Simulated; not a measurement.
# MoS: magnetic order and moments, part 2 of 3

The task, for MoS: find which magnetic order is lowest.

DFT PBE+U, scalar-relativistic, plane waves, PAW. Earlier steps stand in the parts before.

## Step 3: Relaxing from the start: ferromagnetic

File input.yaml:

```yaml
crystal:
  lattice:
    - [0.0, 2.7373208141, 2.7373208141]
    - [2.7373208141, 0.0, 2.7373208141]
    - [2.7373208141, 2.7373208141, 0.0]
  atoms:
    - { symbol: Mo, position: [0.0, 0.0, 0.0], spin: 2.0 }
    - { symbol: S, position: [0.5, 0.5, 0.5] }
basis:
  ecutwfc: 420
kpoints:
  mp_grid: { grid: [14, 14, 14] }
hamiltonian:
  xc: pbe
  hubbard: { sites: [{ species: Mo, l: d, u_eff: 4.38 }] }
scf:
  occupations: { method: gaussian, width: 0.1 }
output:
  forces: true
  stress: true
  eigenvalues: true
  populations: true
  write_density: true
  write_potential: true
  elf: true
  volumetric_format: npy
magnetization:
  spin_polarized: true
relax:
  adjacent_minimum: "off"
  f_tol: 0.01
  max_steps: 60
  cell: { stress_tol: 0.05 }
```

Started as:

```
> dft run input.yaml --threads 1 --pin off --max-ram 2560MiB --backend cpu --events-out ev --progress --plain --runs-dir out
```

The log of the run:

```text
Warning: RAYON_NUM_THREADS=1 ignored (pool sized by the plan → 1); use --threads N
Mo: projections on atomic orbitals take those of the free atom [Ar 3d10] 4s2 4p6 4d5 5s1, of charge +0.00 (hamiltonian.pseudopotentials.projection_atoms); the dataset's partial waves leave at most 6.0e-6 of an orbital's norm unspanned inside its sphere
S: projections on atomic orbitals take those of the free atom [Ne] 3s2 3p4, of charge +0.00 (hamiltonian.pseudopotentials.projection_atoms); the dataset's partial waves leave at most 1.6e-7 of an orbital's norm unspanned inside its sphere
Engine: dft, x86_64-unknown-linux-gnu
Pseudopotentials: kind: paw
Pseudopotential: Mo, paw, valence charge 14, recommended cutoff 420 eV (normal), Mo.paw
Pseudopotential: S, paw, valence charge 6, recommended cutoff 420 eV (normal), S.paw
Functional definition: PBE
  parameter kappa = 0.804
  parameter beta = 0.06672455060314922
  exchange = pbe_x(kappa = kappa, mu = beta*pi^2/3)
  correlation = pbe_c(beta = beta)
Crystal: 2 atoms, lattice volume = 41.021 Å³
Basis set: ecut = 420 eV, 821 PW (Γ), exchange–correlation on 54×54×54 points (8 copies of the dense FFT grid, shifted against one another)
Bands: 15, of which v1, the nominal top of the filled ones, is band 10 counted from 1 (9 counted from 0)
Symmetry: 48 space group operations
Space group: Fm-3m (ITA 225), of the structure as read, at distance tolerance 3.4e-5 Å
Magnetic group: BNS 225.116 (UNI 1618), of the structure as read, at distance tolerance 3.4e-5 Å
k-points: 104 of 2744
Non-local potential: Mo, projectors of the file, l = 0: 3, l = 1: 2, l = 2: 2, l = 3: 1
Non-local potential: S, projectors of the file, l = 0: 2, l = 1: 2, l = 2: 2
PAW form: soft (Blöchl's): semilocal exchange-correlation on the pseudo side does not see the compensation charge
PAW one-centre angular grid: Mo, 590 points (default); XC on 64 Gauss nodes
PAW one-centre angular grid: S, 110 points (default); XC on 64 Gauss nodes
Initial density: superposition of atomic densities (chi_scale 0.1, normalization cell)
Starting moments: Σ|m| = 2 μB on 1 of 2 sites
Initial wavefunctions: pseudopotential atomic-orbital guess
Functional: x = pbe(κ = 0.804, μ = 0.2195149727645171), c = pbe(β = 0.06672455060314922)
SCF iter   1: F=—  HF=-5853.593493 eV  |F-HF|=—  |Δ(HF+E_count)|=         —  Δρ=5.90e-2 (↑3.14e-2 ↓5.90e-2)  dr2=2.32e0  dr2_m=5.46e-1  M=3.478 μB ∫|m|=3.480 μB  β_m=1.00  ethr=3.10e-3  ⟨swp⟩=5.0  Hψ=16790  notcnv=0
preconditioner: auto → Kerker (q_TF=auto, 2.420 Å⁻¹)  [metal: Δε(μ)=0.034 eV  Ē_g=8.651 eV  σ=0.100 eV  W_gap=0.18  n_scr=14 (ndim 8)  ℏωp=20.1 eV  f_vac=0.000  D(μ)=1.21/eV (n_scr^D=14)]
spin=Collinear: Kerker preconditioning applied to the charge; magnetization (m = ρ↑ − ρ↓) channel mixes plain (no charge-response kernel on spin).
SCF iter   2: F=—  HF=-5854.210073 eV  |F-HF|=—  |Δ(HF+E_count)|=   6.17e-1  Δρ=2.60e-2 (↑1.20e-2 ↓2.60e-2)  dr2=8.33e-1  dr2_m=5.20e-2  M=3.866 μB ∫|m|=3.908 μB  β_m=1.00  ethr=3.10e-3  ⟨swp⟩=2.7  Hψ=6739  notcnv=0  defer=132
SCF iter   3: F=—  HF=-5854.378380 eV  |F-HF|=—  |Δ(HF+E_count)|=   1.68e-1  Δρ=9.45e-3 (↑9.45e-3 ↓9.26e-3)  dr2=4.73e-2  dr2_m=1.92e-2  M=3.988 μB ∫|m|=4.109 μB  β_m=1.00  ethr=3.10e-3  ⟨swp⟩=2.3  Hψ=5384  notcnv=0  defer=132
SCF iter   4: F=—  HF=-5854.576036 eV  |F-HF|=—  |Δ(HF+E_count)|=   1.98e-1  Δρ=5.04e-3 (↑5.04e-3 ↓3.37e-3)  dr2=1.56e-2  dr2_m=1.78e-3  M=4.000 μB ∫|m|=4.179 μB  β_m=1.00  ethr=2.36e-4  ⟨swp⟩=1.9  Hψ=4255  notcnv=0  defer=132
SCF iter   5: F=—  HF=-5854.681507 eV  |F-HF|=—  |Δ(HF+E_count)|=   1.05e-1  Δρ=1.38e-3 (↑1.38e-3 ↓1.08e-3)  dr2=1.12e-3  dr2_m=2.20e-4  M=4.000 μB ∫|m|=4.209 μB  β_m=0.30  ethr=7.82e-5  ⟨swp⟩=2.3  Hψ=6100  notcnv=0  defer=132
Mixer restart at iter 5: flushing history
spin-set hold released at iteration 5 (site moments contracting): the magnetisation degrees of freedom join the quasi-Newton model from the next iteration; the mixer history was flushed
SCF iter   6: F=—  HF=-5854.737195 eV  |F-HF|=—  |Δ(HF+E_count)|=   5.57e-2  Δρ=1.35e-3 (↑1.35e-3 ↓1.08e-3)  dr2=9.35e-4  dr2_m=3.20e-4  M=4.000 μB ∫|m|=4.225 μB  β_m=0.65  ethr=5.62e-6  ⟨swp⟩=1.9  Hψ=3612  notcnv=0  defer=132
SCF iter   7: F=—  HF=-5854.796103 eV  |F-HF|=—  |Δ(HF+E_count)|=   5.89e-2  Δρ=8.40e-4 (↑8.40e-4 ↓6.18e-4)  dr2=3.00e-4  dr2_m=1.59e-4  M=4.000 μB ∫|m|=4.275 μB  β_m=0.82  ethr=4.67e-6  ⟨swp⟩=2.1  Hψ=5368  notcnv=0  defer=132
SCF iter   8: F=—  HF=-5854.796380 eV  |F-HF|=—  |Δ(HF+E_count)|=   2.77e-4  Δρ=1.92e-4 (↑1.81e-4 ↓1.92e-4)  dr2=3.36e-5  dr2_m=7.41e-6  M=4.000 μB ∫|m|=4.283 μB  β_m=0.91  ethr=1.50e-6  ⟨swp⟩=2.1  Hψ=4616  notcnv=0  defer=132
SCF iter   9: F=—  HF=-5854.796411 eV  |F-HF|=—  |Δ(HF+E_count)|=   3.15e-5  Δρ=3.98e-5 (↑3.69e-5 ↓3.98e-5)  dr2=2.59e-6  dr2_m=6.97e-8  M=4.000 μB ∫|m|=4.286 μB  β_m=0.96  ethr=1.68e-7  ⟨swp⟩=2.3  Hψ=4502  notcnv=0  defer=132
SCF iter  10: F=—  HF=-5854.796414 eV  |F-HF|=—  |Δ(HF+E_count)|=   3.11e-6  Δρ=1.33e-5 (↑1.33e-5 ↓1.13e-5)  dr2=1.84e-7  dr2_m=1.88e-8  M=4.000 μB ∫|m|=4.286 μB  β_m=0.98  ethr=1.29e-8  ⟨swp⟩=2.2  Hψ=4226  notcnv=0  defer=132
SCF iter  11: F=-5854.796415 eV  HF=-5854.796415 eV  |F-HF|=4.94e-9  |Δ(HF+E_count)|=   3.46e-7  Δρ=2.32e-6 (↑1.87e-6 ↓2.32e-6)  dr2=2.50e-9  dr2_m=8.87e-10  M=4.000 μB ∫|m|=4.286 μB  ethr=5.00e-10  ⟨swp⟩=10.5  Hψ=19699  notcnv=0
SCF 1 converged in 11 iterations: F = -5854.796415 eV  dr2 = 2.50e-9
relax step   1: F+E_penalty+E_count = -5854.79641472 eV  Δ(F+E_penalty+E_count) = +0.000e0 eV  max|allowed force component| = 4.273e-30 eV/Å  Δτ_max = 0.0000 Å  P = -0.002 GPa  Ω = 41.021 Å³  (11 SCF iters, dr2 threshold 1.00e-7 eV, accepted)
Initial density: handed on by an earlier stage of this run
Starting moments: Σ|m| = 2 μB on 1 of 2 sites; this step starts from the density that it was given
Initial wavefunctions: pseudopotential atomic-orbital guess (no wavefunctions were taken with the density)
iter 1 solved again at ethr=8.34e-9 eV; its pass at ethr=3.10e-3 eV (dr2=1.67e-6 eV) is discarded
SCF iter   1: F=—  HF=-5854.796415 eV  |F-HF|=—  |Δ(HF+E_count)|=         —  Δρ=2.31e-6 (↑1.88e-6 ↓2.31e-6)  dr2=2.43e-9  dr2_m=9.04e-10  M=4.000 μB ∫|m|=4.286 μB  β_m=0.30  ethr=8.34e-9  ⟨swp⟩=3.3  Hψ=27118  notcnv=0
preconditioner: auto → Kerker (q_TF=auto, 2.420 Å⁻¹)  [metal: Δε(μ)=0.056 eV  Ē_g=9.532 eV  σ=0.100 eV  W_gap=0.30  n_scr=14 (ndim 8)  ℏωp=20.1 eV  f_vac=0.000  D(μ)=0.55/eV (n_scr^D=0)]
spin=Collinear: Kerker preconditioning applied to the charge; magnetization (m = ρ↑ − ρ↓) channel mixes plain (no charge-response kernel on spin).
SCF iter   2: F=—  HF=-5854.796415 eV  |F-HF|=—  |Δ(HF+E_count)|=   5.00e-8  Δρ=1.79e-6 (↑1.49e-6 ↓1.79e-6)  dr2=1.55e-9  dr2_m=5.42e-10  M=4.000 μB ∫|m|=4.286 μB  β_m=0.65  ethr=1.22e-11  ⟨swp⟩=2.1  Hψ=4177  notcnv=0
SCF iter   3: F=—  HF=-5854.796415 eV  |F-HF|=—  |Δ(HF+E_count)|=   3.95e-9  Δρ=3.35e-7 (↑3.35e-7 ↓2.34e-7)  dr2=1.08e-10  dr2_m=1.13e-11  M=4.000 μB ∫|m|=4.286 μB  β_m=0.79  ethr=7.76e-12  ⟨swp⟩=2.0  Hψ=4371  notcnv=0
SCF iter   4: F=-5854.796415 eV  HF=-5854.796415 eV  |F-HF|=6.37e-12  |Δ(HF+E_count)|=  1.68e-10  Δρ=7.05e-8 (↑7.05e-8 ↓6.43e-8)  dr2=7.13e-12  dr2_m=2.09e-13  M=4.000 μB ∫|m|=4.286 μB  ethr=1.00e-12  ⟨swp⟩=4.0  Hψ=12927  notcnv=0
SCF 2 converged in 4 iterations: F = -5854.796415 eV  dr2 = 7.13e-12
relax step   2: F+E_penalty+E_count = -5854.79641472 eV  Δ(F+E_penalty+E_count) = -1.284e-9 eV  max|allowed force component| = 5.259e-31 eV/Å  Δτ_max = 0.0000 Å  P = -0.002 GPa  Ω = 41.021 Å³  stress off target by 1.61e-3 GPa  SCF on the basis re-selected at this cell (its energy is not comparable with the rows above)  (4 SCF iters)
basis re-selected at this cell: Δ(F+E_penalty+E_count) = -1.284e-9 eV, ΔP = -0.000 GPa vs the last step (what re-selecting the basis moved, of the pressure what is left beyond the Pulay correction that the steps carried, after the strain that the cell walked since its last selection, with what the two solves' SCF thresholds leave and, on support functions, any second-order correction that the steps lacked; it is no measure of the basis error at this ecutwfc). This SCF's stress stands 1.61e-3 GPa from its target on what of the cell is left free (relax.cell.stress_tol is 5.00e-2 GPa) and its largest allowed force component is 5.26e-31 eV/Å (relax.f_tol is 1.00e-2 eV/Å): within both
SCF converged after 4 iterations
Magnetization: 4.0000 μB (12.0000 up, 8.0000 down)
Absolute magnetization: 4.2861 μB (∫|ρ↑−ρ↓|, with the PAW one-centre terms)
Spin contamination: 0.1130 ħ² per cell (⟨S²⟩ above its minimum at these occupations)
Per-site moments (μB) at R_I (Å): [(3.1971616473671167, 1.1291448358162501), (-0.12190799475017249, 1.1291448358162501)]
Free energy (F): -5854.796415 eV
Harris-Foulkes:  -5854.796415 eV  (|F-HF|=6.37e-12)
Internal energy: -5854.793674 eV  (E = F + TS)
E sigma→0 (E₀):  -5854.795044 eV
Entropy (-TS):   -0.002741 eV (-1.370 meV/atom)
Fermi energy:    11.327141 eV
--- Per-component energies (eV) ---
  E_band       = -167.239202
  E_kinetic    = 547.981318
  E_local      = -1298.644745  (includes V_loc(G=0)·N_el)
  E_nonlocal   = 176.888834
  E_hartree    = 439.917211
  E_xc         = -279.075885
  E_vxc        = -314.314205  (∫ρ·V_xc dr)
  E_hubbard    = 1.693309  (on-site DFT+U / exact-exchange correction)
  E_vhub       = -7.227259  (the Hubbard potential's part of the band-sum identity)
  E_paw        = -3803.907902  (= ΣΔE_a)
  E_vpaw       = -151.757562  (= ΣTr[D̂ρ^β])
  E_aug_tail   = 0.000049  (compensation charges beyond the density's cutoff)
  E_ewald      = -1639.645864
  E_smearing   = -0.002741  (= −TS)
  E_closure    = 0.000000  (closes the sum)
  Σ components = -5854.796415   (vs F -5854.796415, Δ=0.00e0)
--- Forces (eV/Å), atoms counted from 1 ---
  atom   1  Mo     0.00000000    -0.00000000    -0.00000000
  atom   2  S      0.00000000     0.00000000     0.00000000
  max |Σ_I F_I| component: 8.94e-30 eV/Å
--- Stress (GPa, compression-positive) ---
       -0.001613      -0.000000      -0.000000
       -0.000000      -0.001613       0.000000
       -0.000000       0.000000      -0.001613
  P = ⅓ Tr σ = -0.0016 GPa (-0.016 kbar)
--- Band table (eV; the first three rows and the last of 208) ---
  k-point 0 ↑: bands = ["-50.4807", "-24.6948", "-24.6948", "-24.6948", "-2.8351", "7.0221", "7.0221", "7.0221", "8.5614", "8.5614", "9.0997", "9.0997", "9.0997", "12.3721", "19.7937"]
  k-point 1 ↑: bands = ["-50.4805", "-24.6977", "-24.6952", "-24.6952", "-2.7895", "6.8890", "7.0291", "7.0291", "8.1395", "8.1395", "8.9352", "9.6367", "9.6367", "12.7217", "19.6936"]
  k-point 2 ↑: bands = ["-50.4803", "-24.7055", "-24.6962", "-24.6962", "-2.6580", "6.4674", "6.9581", "6.9581", "7.7675", "7.7675", "8.7136", "10.4346", "10.4346", "13.5039", "19.2022"]
  k-point 103 ↓: bands = ["-48.1697", "-22.1571", "-22.1504", "-22.1399", "-1.6777", "6.8723", "7.2190", "7.2328", "13.9866", "14.3504", "14.8645", "14.8848", "16.0019", "17.9202", "19.5355"]
Occupation matrices written to <dir>
--- Relaxed structure (1 steps of the walk, 1 accepted, 1 SCFs on fresh bases) ---
  F+E_penalty+E_count = -5854.79641472 eV   max|allowed force component| = 5.259e-31 eV/Å   (the final SCF, on the basis selected at the relaxed cell)
  cell:  # Å, volume = 41.0211 Å³
    - [0.0, 2.7373208141, 2.7373208141]
    - [2.7373208141, 0.0, 2.7373208141]
    - [2.7373208141, 2.7373208141, 0.0]
  atoms:
    - { symbol: Mo, position: [0.0, 0.0, 0.0] }
    - { symbol: S, position: [0.5, 0.5, 0.5] }
--- Löwdin populations: 2 sites ---
  site symbol       q [e]    m [muB]
     0     Mo     13.3765     4.1555
     1      S      6.5338    -0.2074
  spilling = 0.004482 (of n_electrons = 20.000000)
```

Run time: 22 s. Hardware: 1 thread of Intel Xeon Platinum 8259CL at 2.50GHz (Skylake/Cascade Lake), shared host; peak memory 0.51 GiB.

The steps of the relaxation:

| step | E - E(step 1) (eV/cell) | largest force component (eV/Å) | pressure (GPa) | volume (Å³) |
| --- | --- | --- | --- | --- |
| 1 | 0.0000 | 0.0000 | 0.00 | 41.02 |
| 2 | 0.0000 | 0.0000 | 0.00 | 41.02 |

Step 1 is the start. Step 2 repeats the geometry before it on a plane-wave basis chosen anew for that cell, so its energy need not be comparable with the rows above.

Lengths and angles in the start's conventional setting:

|  | before | after | change |
| --- | --- | --- | --- |
| a (Å) | 5.475 | 5.475 | 0.0 % |
| b (Å) | 5.475 | 5.475 | 0.0 % |
| c (Å) | 5.475 | 5.475 | 0.0 % |
| volume (Å³/atom) | 20.51 | 20.51 | 0.0 % |
| shortest distance (Å) | 2.737 | 2.737 | 0.0 % |
| space group (0.01 Å) | Fm-3m | Fm-3m | same |

The run keeps the 48 symmetry operations of the start, so it could not have lowered the symmetry.

By site:

```csv
atom,moment in the atom's sphere (μB),Löwdin electrons
Mo1,3.20,13.38
S2,-0.12,6.53
```

Axes a, b and c in the maps are those of this run's conventional cell (a, b, c = 5.475, 5.475, 5.475 Å).

Density in a lattice plane of the grid's cell (edges 5.47 and 5.47 Å, at 0.000 of the third edge), which holds Mo and S.

Values in e/Å³, 12 rows by 12 columns:
```
 5.31  3.34  0.61  0.23  0.52  1.05  0.99  1.05  0.52  0.23  0.61  3.34
 1.03  0.61  0.21  0.12  0.24  0.52  0.72  0.52  0.24  0.13  0.20  0.61
 0.30  0.23  0.12  0.08  0.12  0.23  0.30  0.23  0.13  0.08  0.13  0.23
 0.72  0.52  0.24  0.12  0.21  0.61  1.03  0.61  0.20  0.13  0.24  0.52
 0.99  1.05  0.52  0.23  0.61  3.34  5.31  3.34  0.61  0.23  0.52  1.05
-0.02  0.99  0.72  0.30  1.03  5.31  6.34  5.31  1.03  0.30  0.72  0.99
 0.99  1.05  0.52  0.23  0.61  3.34  5.31  3.34  0.61  0.23  0.52  1.05
 0.72  0.52  0.24  0.13  0.20  0.61  1.03  0.61  0.21  0.12  0.24  0.52
 0.30  0.23  0.13  0.08  0.13  0.23  0.30  0.23  0.12  0.08  0.12  0.23
 1.03  0.61  0.20  0.13  0.24  0.52  0.72  0.52  0.24  0.12  0.21  0.61
 5.31  3.34  0.61  0.23  0.52  1.05  0.99  1.05  0.52  0.23  0.61  3.34
 6.34  5.31  1.03  0.30  0.72  0.99 -0.02  0.99  0.72  0.30  1.03  5.31
```
Columns run along the first of these edges and rows up along the second, over one cell in 12 and 12 even steps from the bottom left corner. Atoms in the plane (fractional): Mo at (0.00, 0.00), Mo at (0.50, 0.50), S at (0.00, 0.50), S at (0.50, 0.00).

ELF in the same plane.

Values, 12 rows by 12 columns:
```
0.68 0.72 0.33 0.29 0.79 0.78 0.52 0.78 0.79 0.29 0.33 0.72
0.38 0.33 0.18 0.18 0.54 0.79 0.85 0.79 0.54 0.18 0.18 0.33
0.33 0.29 0.18 0.09 0.18 0.29 0.33 0.29 0.18 0.09 0.18 0.29
0.85 0.79 0.54 0.18 0.18 0.33 0.38 0.33 0.18 0.18 0.54 0.79
0.52 0.78 0.79 0.29 0.33 0.72 0.68 0.72 0.33 0.29 0.79 0.78
0.02 0.52 0.85 0.33 0.38 0.68 0.25 0.68 0.38 0.33 0.85 0.52
0.52 0.78 0.79 0.29 0.33 0.72 0.68 0.72 0.33 0.29 0.79 0.78
0.85 0.79 0.54 0.18 0.18 0.33 0.38 0.33 0.18 0.18 0.54 0.79
0.33 0.29 0.18 0.09 0.18 0.29 0.33 0.29 0.18 0.09 0.18 0.29
0.38 0.33 0.18 0.18 0.54 0.79 0.85 0.79 0.54 0.18 0.18 0.33
0.68 0.72 0.33 0.29 0.79 0.78 0.52 0.78 0.79 0.29 0.33 0.72
0.25 0.68 0.38 0.33 0.85 0.52 0.02 0.52 0.85 0.33 0.38 0.68
```
Columns run along the first of these edges and rows up along the second, over one cell in 12 and 12 even steps from the bottom left corner. Atoms in the plane (fractional): Mo at (0.00, 0.00), Mo at (0.50, 0.50), S at (0.00, 0.50), S at (0.50, 0.00).

Both are smooth fields of the valence electrons: close to the nuclei they are not physical.

Spin density (up less down) in a lattice plane of the grid's cell (edges 5.47 and 5.47 Å, at 0.000 of the third edge), which holds Mo and S.

Ten even steps from '0' (-0.04 e/Å³) to '9' (0.92 e/Å³):
```
888631100000000000113688
787521000000000000012578
444211000000000000011244
221110000000000000001112
110000000001110000000001
000000001112221110000000
000000011244444211000000
000000012578787521000000
000000113688888631100000
000000113678987631100000
000000113688888631100000
000000012578787521000000
000000011244444211000000
000000001112221110000000
110000000001110000000001
221110000000000000001112
444211000000000000011244
787521000000000000012578
888631100000000000113688
987631100000000000113678
```
Columns run along the first of these edges and rows up along the second, over one cell in 24 and 20 even steps from the bottom left corner. Atoms in the plane (fractional): Mo at (0.00, 0.00), Mo at (0.50, 0.50), S at (0.00, 0.50), S at (0.50, 0.00).

The highest ELF values outside the cores: 0.86 in the shell around S, 0.8 Å from S.

Result: -2927.3975 eV/atom at zero smearing, volume 20.51 Å³/atom and no gap on the mesh. Site moments in spheres: Mo +3.20, S -0.12 μB; cell moment 4.00 μB. The log warns that the count of filled bands differs between k-points.

[end of part 2 of 3]
